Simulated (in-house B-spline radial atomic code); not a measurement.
# Excitations of Ra²⁶⁺ as exact exchange is dialled in, part 2 of 2

Aim: follow the lowest excitations, the threshold and the polarisability of Ra²⁶⁺ as the share of exact exchange in a PBE hybrid goes from none to all.

Computed with the in-house B-spline radial atomic code; linear response of a closed shell, each method with its own adiabatic kernel; spin-free one-electron X2C, finite nucleus; B-spline basis; no spin-orbit coupling, no double excitations; only terms of natural parity, (−1)^L, with L up to 3 are computed. Rows of excitations, here in order of energy, give L, multiplicity, 0 for full response or 1 for Tamm-Dancoff, hole, particle, weight of that channel, energy (hartree) and multipole strength; threshold is minus the highest occupied level of the method. polarisability lists the dipole (1), quadrupole (2) and octupole (3) values; f_sum adds the dipole strengths of the shells that respond, at most the outer three principal shells; real and imaginary give α at real and imaginary frequencies.

### 7 50 % exact exchange

Input settings:

```ini
Z = 88
electrons = 62.0
configuration = [Kr] 4d10 4f14 5s2
hamiltonian = x2c
method = pbeh
box_radius = 4.55
exact_exchange_fraction = 0.5
rms_radius = 5.7211
intervals = 65
```

Main fields:

```text
{
  "status": "converged",
  "c6 [hartree bohr^6]": 0.1389651,
  "f_sum": 55.4242,
  "excitations": [
    [1, 3, 0, "5s", "5p", 1.0, 3.36435, 0.0],
    [1, 3, 1, "5s", "5p", 1.0, 3.37064, 0.0],
    [1, 1, 0, "5s", "5p", 0.995, 3.84673, 1.8519],
    [1, 1, 1, "5s", "5p", 0.998, 3.88619, 2.1713],
    [2, 3, 0, "4f", "5p", 0.998, 6.85345, 0.0],
    [2, 3, 1, "4f", "5p", 0.998, 6.85479, 0.0],
    [2, 1, 0, "4f", "5p", 0.998, 6.96614, 0.15445],
    [2, 1, 1, "4f", "5p", 0.998, 6.96792, 0.16001],
    "... 88 more rows left out ..."
  ],
  "polarisability [au]": {"1": 0.1714709, "2": 0.04274051, "3": 0.01626615},
  "threshold [hartree]": 30.73186,
  "highest [hartree]": ["5s", -30.73186],
  "lowest_empty [hartree]": -26.67366,
  "orbital_gaps [hartree]": {"5s-6s": 13.1171, "5s-5p": 4.058208, "5s-5d": 8.341247, "5s-5f": 12.6754}
}
```

It took 5.2 s on 1 thread of Arm Neoverse N1, shared host; peak memory 0.19 GiB.

Lowest ¹P state: 5s→5p ¹P at 104.67 eV, oscillator strength 1.85. Without spin-orbit coupling the levels of so heavy an atom are a model. α = 0.1715 bohr³.

### 8 60 % exact exchange

Changes to the settings of step 7:

```diff
@@ -6,3 +6,3 @@
 box_radius = 4.55
-exact_exchange_fraction = 0.5
+exact_exchange_fraction = 0.6
 rms_radius = 5.7211
```

Main fields:

```text
{
  "status": "converged",
  "c6 [hartree bohr^6]": 0.1397856,
  "f_sum": 55.4253,
  "excitations": [
    [1, 3, 0, "5s", "5p", 1.0, 3.34406, 0.0],
    [1, 3, 1, "5s", "5p", 1.0, 3.35157, 0.0],
    [1, 1, 0, "5s", "5p", 0.995, 3.82889, 1.8536],
    [1, 1, 1, "5s", "5p", 0.998, 3.86712, 2.1634],
    [2, 3, 0, "4f", "5p", 0.997, 6.8888, 0.0],
    [2, 3, 1, "4f", "5p", 0.998, 6.89026, 0.0],
    [2, 1, 0, "4f", "5p", 0.997, 7.00192, 0.15213],
    [2, 1, 1, "4f", "5p", 0.998, 7.00373, 0.15753],
    [2, 3, 0, "5s", "5d", 0.998, 7.6839, 0.0],
    [2, 3, 1, "5s", "5d", 0.998, 7.68512, 0.0],
    [2, 1, 0, "5s", "5d", 0.998, 7.8949, 1.9006],
    [2, 1, 1, "5s", "5d", 0.997, 7.89952, 1.959],
    "... 84 more rows left out ..."
  ],
  "polarisability [au]": {"1": 0.1726326, "2": 0.04274731, "3": 0.01626866},
  "threshold [hartree]": 30.76826,
  "highest [hartree]": ["5s", -30.76826],
  "lowest_empty [hartree]": -26.61142,
  "orbital_gaps [hartree]": {"5s-6s": 13.19908, "5s-5p": 4.156844, "5s-5d": 8.449795, "5s-5f": 12.78069}
}
```

Run time: 5.1 s. Hardware: 1 thread of Arm Neoverse N1, shared host; peak memory 0.19 GiB.

The first dipole-allowed state is 5s→5p ¹P, 104.19 eV (f = 1.85). Without spin-orbit coupling the levels of so heavy an atom are a model. α = 0.1726 bohr³.

### 9 70 % exact exchange

Changes to the settings of step 8:

```diff
@@ -6,3 +6,3 @@
 box_radius = 4.55
-exact_exchange_fraction = 0.6
+exact_exchange_fraction = 0.7
 rms_radius = 5.7211
```

Main fields:

```text
{
  "status": "converged",
  "c6 [hartree bohr^6]": 0.1406283,
  "f_sum": 55.4264,
  "excitations": [
    [1, 3, 0, "5s", "5p", 1.0, 3.32362, 0.0],
    [1, 3, 1, "5s", "5p", 1.0, 3.33249, 0.0],
    [1, 1, 0, "5s", "5p", 0.995, 3.81094, 1.8554],
    [1, 1, 1, "5s", "5p", 0.998, 3.84804, 2.1554],
    [2, 3, 0, "4f", "5p", 0.997, 6.92414, 0.0],
    [2, 3, 1, "4f", "5p", 0.998, 6.92574, 0.0],
    [2, 1, 0, "4f", "5p", 0.997, 7.03766, 0.14954],
    [2, 1, 1, "4f", "5p", 0.997, 7.03953, 0.15477],
    [2, 3, 0, "5s", "5d", 0.998, 7.68081, 0.0],
    [2, 3, 1, "5s", "5d", 0.998, 7.68208, 0.0],
    [2, 1, 0, "5s", "5d", 0.997, 7.8919, 1.9073],
    [2, 1, 1, "5s", "5d", 0.997, 7.89661, 1.966],
    [1, 3, 0, "4f", "5d", 0.998, 11.253, 0.0],
    [1, 3, 1, "4f", "5d", 0.999, 11.255, 0.0],
    [3, 3, 0, "4f", "5d", 0.998, 11.3721, 0.0],
    [3, 3, 1, "4f", "5d", 0.998, 11.3731, 0.0],
    "... 80 more rows left out ..."
  ],
  "polarisability [au]": {"1": 0.1738199, "2": 0.04275507, "3": 0.01627158},
  "threshold [hartree]": 30.8046,
  "highest [hartree]": ["5s", -30.8046],
  "lowest_empty [hartree]": -26.54931,
  "orbital_gaps [hartree]": {"5s-6s": 13.2808, "5s-5p": 4.255298, "5s-5d": 8.558067, "5s-5f": 12.88561}
}
```

It took 5.2 s on 1 thread of Arm Neoverse N1, shared host; peak memory 0.19 GiB.

Lowest ¹P state: 5s→5p ¹P at 103.70 eV, oscillator strength 1.86. Without spin-orbit coupling the levels of so heavy an atom are a model. α = 0.1738 bohr³.

### 10 80 % exact exchange

Changes to the settings of step 9:

```diff
@@ -6,3 +6,3 @@
 box_radius = 4.55
-exact_exchange_fraction = 0.7
+exact_exchange_fraction = 0.8
 rms_radius = 5.7211
```

Main fields:

```text
{
  "status": "converged",
  "c6 [hartree bohr^6]": 0.1414939,
  "f_sum": 55.4275,
  "excitations": [
    [1, 3, 0, "5s", "5p", 1.0, 3.30303, 0.0],
    [1, 3, 1, "5s", "5p", 1.0, 3.31339, 0.0],
    [1, 1, 0, "5s", "5p", 0.995, 3.79288, 1.8571],
    [1, 1, 1, "5s", "5p", 0.998, 3.82894, 2.1474],
    [2, 3, 0, "4f", "5p", 0.997, 6.95946, 0.0],
    [2, 3, 1, "4f", "5p", 0.998, 6.96121, 0.0],
    [2, 1, 0, "4f", "5p", 0.997, 7.07338, 0.14663],
    [2, 1, 1, "4f", "5p", 0.997, 7.07532, 0.15169],
    "... 88 more rows left out ..."
  ],
  "polarisability [au]": {"1": 0.1750334, "2": 0.04276379, "3": 0.01627491},
  "threshold [hartree]": 30.84089,
  "highest [hartree]": ["5s", -30.84089],
  "lowest_empty [hartree]": -26.48732,
  "orbital_gaps [hartree]": {"5s-6s": 13.36226, "5s-5p": 4.353569, "5s-5d": 8.666063, "5s-5f": 12.99016}
}
```

It took 5.3 s on 1 thread of Arm Neoverse N1, shared host; peak memory 0.19 GiB.

Lowest ¹P state: 5s→5p ¹P at 103.21 eV, oscillator strength 1.86. Without spin-orbit coupling the levels of so heavy an atom are a model. α = 0.1750 bohr³.

### 11 90 % exact exchange

Changes to the settings of step 10:

```diff
@@ -6,3 +6,3 @@
 box_radius = 4.55
-exact_exchange_fraction = 0.8
+exact_exchange_fraction = 0.9
 rms_radius = 5.7211
```

Main fields:

```text
{
  "status": "converged",
  "c6 [hartree bohr^6]": 0.1423832,
  "f_sum": 55.4286,
  "excitations": [
    [1, 3, 0, "5s", "5p", 1.0, 3.28229, 0.0],
    [1, 3, 1, "5s", "5p", 1.0, 3.29428, 0.0],
    [1, 1, 0, "5s", "5p", 0.995, 3.77471, 1.8588],
    [1, 1, 1, "5s", "5p", 0.998, 3.80983, 2.1394],
    [2, 3, 0, "4f", "5p", 0.997, 6.99477, 0.0],
    [2, 3, 1, "4f", "5p", 0.997, 6.99669, 0.0],
    [2, 1, 0, "4f", "5p", 0.996, 7.10907, 0.14338],
    [2, 1, 1, "4f", "5p", 0.996, 7.11109, 0.14825],
    [2, 3, 0, "5s", "5d", 0.998, 7.67451, 0.0],
    [2, 3, 1, "5s", "5d", 0.998, 7.67593, 0.0],
    [2, 1, 0, "5s", "5d", 0.996, 7.88583, 1.9217],
    [2, 1, 1, "5s", "5d", 0.996, 7.89075, 1.981],
    "... 84 more rows left out ..."
  ],
  "polarisability [au]": {"1": 0.1762738, "2": 0.04277345, "3": 0.01627865},
  "threshold [hartree]": 30.87712,
  "highest [hartree]": ["5s", -30.87712],
  "lowest_empty [hartree]": -26.42546,
  "orbital_gaps [hartree]": {"5s-6s": 13.44346, "5s-5p": 4.451659, "5s-5d": 8.773785, "5s-5f": 13.09434}
}
```

It took 5.2 s on 1 thread of Arm Neoverse N1, shared host; peak memory 0.19 GiB.

Lowest ¹P state: 5s→5p ¹P at 102.72 eV, oscillator strength 1.86. Without spin-orbit coupling the levels of so heavy an atom are a model. α = 0.1763 bohr³.

### 12 100 % exact exchange

Changes to the settings of step 11:

```diff
@@ -6,3 +6,3 @@
 box_radius = 4.55
-exact_exchange_fraction = 0.9
+exact_exchange_fraction = 1.0
 rms_radius = 5.7211
```

Main fields:

```text
{
  "status": "converged",
  "c6 [hartree bohr^6]": 0.1432968,
  "f_sum": 55.4297,
  "excitations": [
    [1, 3, 0, "5s", "5p", 1.0, 3.2614, 0.0],
    [1, 3, 1, "5s", "5p", 1.0, 3.27515, 0.0],
    [1, 1, 0, "5s", "5p", 0.995, 3.75643, 1.8604],
    [1, 1, 1, "5s", "5p", 0.998, 3.7907, 2.1313],
    [2, 3, 0, "4f", "5p", 0.997, 7.03006, 0.0],
    [2, 3, 1, "4f", "5p", 0.997, 7.03217, 0.0],
    [2, 1, 0, "4f", "5p", 0.996, 7.14472, 0.13974],
    [2, 1, 1, "4f", "5p", 0.996, 7.14684, 0.14441],
    "... 88 more rows left out ..."
  ],
  "polarisability [au]": {"1": 0.1775419, "2": 0.04278405, "3": 0.01628278},
  "threshold [hartree]": 30.91329,
  "highest [hartree]": ["5s", -30.91329],
  "lowest_empty [hartree]": -26.36372,
  "orbital_gaps [hartree]": {"5s-6s": 13.5244, "5s-5p": 4.549568, "5s-5d": 8.881231, "5s-5f": 13.19815}
}
```

Run time: 5.3 s. Hardware: 1 thread of Arm Neoverse N1, shared host; peak memory 0.19 GiB.

Lowest ¹P state: 5s→5p ¹P at 102.22 eV, oscillator strength 1.86. Without spin-orbit coupling the levels of so heavy an atom are a model. α = 0.1775 bohr³.

### 13 Results

This closing draws on all 2 parts.

| run | threshold (eV) | 5s→5p ¹P (eV) | 5s→5p ³P, Tamm-Dancoff (eV) | α (bohr³) | C6 (hartree bohr⁶) | time |
| --- | --- | --- | --- | --- | --- | --- |
| 0 % exact exchange | 831.28 | 107.06 | 94.309 | 0.1660 | 0.1352 | 3.8 s |
| 10 % exact exchange | 832.28 | 106.59 | 93.792 | 0.1671 | 0.1359 | 5.1 s |
| 20 % exact exchange | 833.28 | 106.11 | 93.275 | 0.1681 | 0.1366 | 5.2 s |
| 30 % exact exchange | 834.27 | 105.64 | 92.757 | 0.1692 | 0.1374 | 5.2 s |
| 40 % exact exchange | 835.26 | 105.16 | 92.239 | 0.1703 | 0.1382 | 5.2 s |
| 50 % exact exchange | 836.26 | 104.67 | 91.720 | 0.1715 | 0.1390 | 5.2 s |
| 60 % exact exchange | 837.25 | 104.19 | 91.201 | 0.1726 | 0.1398 | 5.1 s |
| 70 % exact exchange | 838.24 | 103.70 | 90.682 | 0.1738 | 0.1406 | 5.2 s |
| 80 % exact exchange | 839.22 | 103.21 | 90.162 | 0.1750 | 0.1415 | 5.3 s |
| 90 % exact exchange | 840.21 | 102.72 | 89.642 | 0.1763 | 0.1424 | 5.2 s |
| 100 % exact exchange | 841.19 | 102.22 | 89.121 | 0.1775 | 0.1433 | 5.3 s |

What this shows: From 0 % exact exchange to 100 % exact exchange the threshold goes from 831.28 to 841.19 eV and α from 0.166 to 0.178 bohr³. 5s→5p ¹P moves from 107.06 eV (0 % exact exchange) to 102.22 eV (100 % exact exchange). 5s→5p ³P moves from 94.31 eV (0 % exact exchange) to 89.12 eV (100 % exact exchange). Exact exchange removes self-interaction, which deepens the highest level. Spin-orbit coupling, absent here, splits and mixes these terms strongly in an ion this highly charged, so they need not match single real levels.
